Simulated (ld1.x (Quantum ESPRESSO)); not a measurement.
**A TM potential for Ce, from input to tests**

Aim: build the potential from the settings below, then test how well it stands in for the atom: other configurations, scattering, ghost states and the plane-wave cutoff that it needs.

Program: ld1.x (Quantum ESPRESSO) 7.5. Reference atom: LDA (PW92), scalar-relativistic, spherical and spin-unpolarised. All values are calculated.

## (1) Starting point

Typed settings, in words:

* element: cerium (Ce, Z = 58)
* type: norm-conserving Troullier–Martins (Kleinman–Bylander form)
* frozen core: [Xe]
* valence charge: 4
* reference configuration: 4f1 5d1 6s1 6p0 (charge +1)
* partial waves: 6s (bound): rc 2.95 bohr; 6p (bound, empty): rc 3.15 bohr; 5d (bound): rc 2.75 bohr; 4f (bound): rc 1.75 bohr
* local potential: all-electron potential smoothed inside 1.35 bohr (lloc = -1)
* core correction: not asked for

An earlier all-electron run gives the scale for the radii.

All-electron outer shells of the reference configuration (LDA (PW92), scalar-relativistic, ld1.x):

```csv
shell,level (eV),outermost node (bohr),outermost maximum (bohr)
5s,-46.71,0.75,1.37
5p,-29.25,0.81,1.53
4f,-11.59,–,0.71
5d,-8.75,0.92,2.15
6s,-8.75,1.80,3.50
6p,-5.61,2.12,4.38
```

## (2) The generation run

File Ce.in:

```
 &input
   title='Ce', zed=58., rel=1, dft='PW', iswitch=3,
   config='[Xe] 4f1 5d1 6s1 6p0',
   nld=4, rlderiv=3.40, eminld=-3.0, emaxld=5.0, deld=0.02
 /
 &inputp
   pseudotype=2, tm=.true., lloc=-1, rcloc=1.35,
   nlcc=.false.,
   file_pseudopw='Ce.UPF', file_wfcaegen='ae.wfc', file_wfcncgen='nc.wfc', file_beta='beta', file_chi='chi'
 /
4
6S  1  0   1.00   0.00  2.95  2.95  0.0
6P  2  1   0.00   0.00  3.15  3.15  0.0
5D  3  2   1.00   0.00  2.75  2.75  0.0
4F  4  3   1.00   0.00  1.75  1.75  0.0
 &test
   configts(1)='4f1 5d1 6s1 6p0'
 /
```

The run is started by

```console
ld1.x < Ce.in > Ce.out
```

What the program wrote to Ce.out (without the banner and most projector matrices):

```text
     Program LD1 v.7.5
     --------------------------- All-electron run ----------------------------

     Ce
     scalar relativistic calculation

     atomic number is 58.00
     dft =PW   lsd =0 sic =0 latt =0  beta=0.20 tr2=1.0E-14
     Exchange-correlation= PW
                           (   1   4   0   0   0   0   0)
     mesh =1255 r(mesh) = 100.94310 a.u. xmin = -7.00 dx = 0.01250
     1 Ry =  13.60569312 eV, c = 137.03599908

     n l     nl                  e(Ry)          e(Ha)          e(eV)
     1 0     1S 1( 2.00)     -2957.2852     -1478.6426    -40235.9155
     2 0     2S 1( 2.00)      -473.9550      -236.9775     -6448.4864
     2 1     2P 1( 6.00)      -424.7308      -212.3654     -5778.7573
     3 0     3S 1( 2.00)      -102.3704       -51.1852     -1392.8207
     3 1     3P 1( 6.00)       -86.7141       -43.3571     -1179.8058
     4 0     4S 1( 2.00)       -21.0373       -10.5187      -286.2276
     4 1     4P 1( 6.00)       -15.9221        -7.9611      -216.6318
     3 2     3D 1(10.00)       -64.4157       -32.2079      -876.4207
     5 0     5S 1( 2.00)        -3.4329        -1.7165       -46.7072
     5 1     5P 1( 6.00)        -2.1502        -1.0751       -29.2551
     4 2     4D 1(10.00)        -8.5583        -4.2791      -116.4410
     4 3     4F 1( 1.00)        -0.8522        -0.4261       -11.5952
     5 2     5D 1( 1.00)        -0.6431        -0.3215        -8.7492
     6 0     6S 1( 1.00)        -0.6429        -0.3215        -8.7475
     6 1     6P 1( 0.00)        -0.4125        -0.2063        -5.6124

     final scf error:  5.9E-15 reached in  31 iterations

     Etot =  -17707.312153 Ry,   -8853.656076 Ha, -240920.255185 eV

     Ekin =   18764.326682 Ry,    9382.163341 Ha,  255301.670496 eV
     Encl =  -42881.185364 Ry,  -21440.592682 Ha, -583428.248815 eV
     Eh   =    6814.431545 Ry,    3407.215773 Ha,   92715.064414 eV
     Exc  =    -404.885016 Ry,    -202.442508 Ha,   -5508.741280 eV

     normalization and overlap integrals

     s(1S/1S) =  1.000000  <r> =   0.0246  <r2> =    0.0008  r(max) =   0.0158
     s(2S/2S) =  1.000000  <r> =   0.1053  <r2> =    0.0131  r(max) =   0.0887
     s(2P/2P) =  1.000000  <r> =   0.0924  <r2> =    0.0104  r(max) =   0.0717
     s(3S/3S) =  1.000000  <r> =   0.2790  <r2> =    0.0889  r(max) =   0.2534
     s(3P/3P) =  1.000000  <r> =   0.2770  <r2> =    0.0889  r(max) =   0.2502
     s(4S/4S) =  1.000000  <r> =   0.6377  <r2> =    0.4589  r(max) =   0.5928
     s(4P/4P) =  1.000000  <r> =   0.6752  <r2> =    0.5185  r(max) =   0.6154
     s(3D/3D) =  1.000000  <r> =   0.2537  <r2> =    0.0759  r(max) =   0.2049
     s(5S/5S) =  1.000000  <r> =   1.5138  <r2> =    2.5753  r(max) =   1.3697
     s(5P/5P) =  1.000000  <r> =   1.7549  <r2> =    3.4901  r(max) =   1.5327
     s(4D/4D) =  1.000000  <r> =   0.7448  <r2> =    0.6434  r(max) =   0.6551
     s(4F/4F) =  1.000000  <r> =   1.0947  <r2> =    1.5810  r(max) =   0.7061
     s(5D/5D) =  1.000000  <r> =   2.7224  <r2> =    8.7023  r(max) =   2.1480
     s(6S/6S) =  1.000000  <r> =   3.9398  <r2> =   17.3781  r(max) =   3.4975
     s(6P/6P) =  1.000000  <r> =   4.8946  <r2> =   26.8509  r(max) =   4.3800

     ------------------------ End of All-electron run ------------------------

     --------------------- Generating NC pseudopotential ---------------------

      Generating local potential from pseudized AE potential:
      Matching radius rcloc =   1.3500

      Local pseudo, rcloc= 1.336 Estimated cut-off energy=    13.69 Ry

      Wfc   6S  rcut= 2.973  Using Troullier-Martins method

      Wfc   6P  rcut= 3.125  Using Troullier-Martins method

      Wfc   5D  rcut= 2.758  Using Troullier-Martins method

      Wfc   4F  rcut= 1.759  Using Troullier-Martins method

     ------------------- End of pseudopotential generation -------------------

     [... the all-electron block is printed once more ...]


     Computing logarithmic derivative in   3.38999
     Computing logarithmic derivative in   3.38999
     Computing the partial wave expansion
     R is outside the sphere for l=    0 j= 0.00
     R is outside the sphere for l=    1 j= 0.00
     R is outside the sphere for l=    2 j= 0.00
     R is outside the sphere for l=    3 j= 0.00

     ---------------------- Testing the pseudopotential ----------------------

     Ce
     scalar relativistic calculation

     atomic number is 58.00   valence charge is  4.00
     dft =PW   lsd =0 sic =0 latt =0  beta=0.20 tr2=1.0E-14
     mesh =1255 r(mesh) = 100.94310 xmin = -7.00 dx = 0.01250

     n l     nl             e AE (Ry)        e PS (Ry)    De AE-PS (Ry)
     4 3     4F   1( 1.00)       -0.85223       -0.85223       -0.00000
     3 2     5D   1( 1.00)       -0.64305       -0.64305        0.00000
     1 0     6S   1( 1.00)       -0.64293       -0.64293       -0.00000
     2 1     6P   1( 0.00)       -0.41250       -0.41250       -0.00000

     eps = 1.2E-16  iter =  4

     Etot =  -17707.312153 Ry,   -8853.656076 Ha, -240920.255185 eV
     Etotps =    -5.000909 Ry,      -2.500455 Ha,     -68.040834 eV

     Ekin =      19.185891 Ry,       9.592946 Ha,     261.037346 eV
     Encl =     -21.852853 Ry,     -10.926426 Ha,    -297.323206 eV
     Ehrt =       3.269507 Ry,       1.634754 Ha,      44.483911 eV
     Ecxc =      -1.340067 Ry,      -0.670034 Ha,     -18.232545 eV
     Epseu=      -4.263387 Ry,      -2.131694 Ha,     -58.006341 eV

     ---------------------- End of pseudopotential test ----------------------
```

Run time: 3.2 s. Hardware: 1 thread of Neoverse-V1, shared host. This counts the later configuration tests of the new file too.

Partial waves on a coarse radial grid (AE all-electron, PS pseudo):

| r (bohr) | 5d AE | 5d PS |
| --- | --- | --- |
| 0.158 | 0.1897 | 0.0015 |
| 0.315 | -0.0349 | 0.0115 |
| 0.473 | -0.2633 | 0.0372 |
| 0.630 | -0.2761 | 0.0820 |
| 0.788 | -0.1482 | 0.1465 |
| 0.945 | 0.0279 | 0.2261 |
| 1.102 | 0.2009 | 0.3145 |
| 1.260 | 0.3492 | 0.4038 |
| 1.418 | 0.4648 | 0.4855 |
| 1.575 | 0.5481 | 0.5530 |
| 1.732 | 0.6041 | 0.6034 |
| 1.890 | 0.6376 | 0.6360 |
| 2.047 | 0.6529 | 0.6519 |
| 2.205 | 0.6545 | 0.6541 |
| 2.362 | 0.6456 | 0.6455 |
| 2.520 | 0.6290 | 0.6290 |
| 2.678 | 0.6069 | 0.6069 |
| 2.835 | 0.5814 | 0.5814 |
| 2.992 | 0.5534 | 0.5534 |
| 3.150 | 0.5239 | 0.5239 |
| 3.308 | 0.4938 | 0.4938 |
| 3.465 | 0.4639 | 0.4639 |
| 3.622 | 0.4344 | 0.4344 |
| 3.780 | 0.4053 | 0.4053 |
| 3.938 | 0.3772 | 0.3772 |
| 4.095 | 0.3504 | 0.3504 |

(Continued in part 2 of 2.)
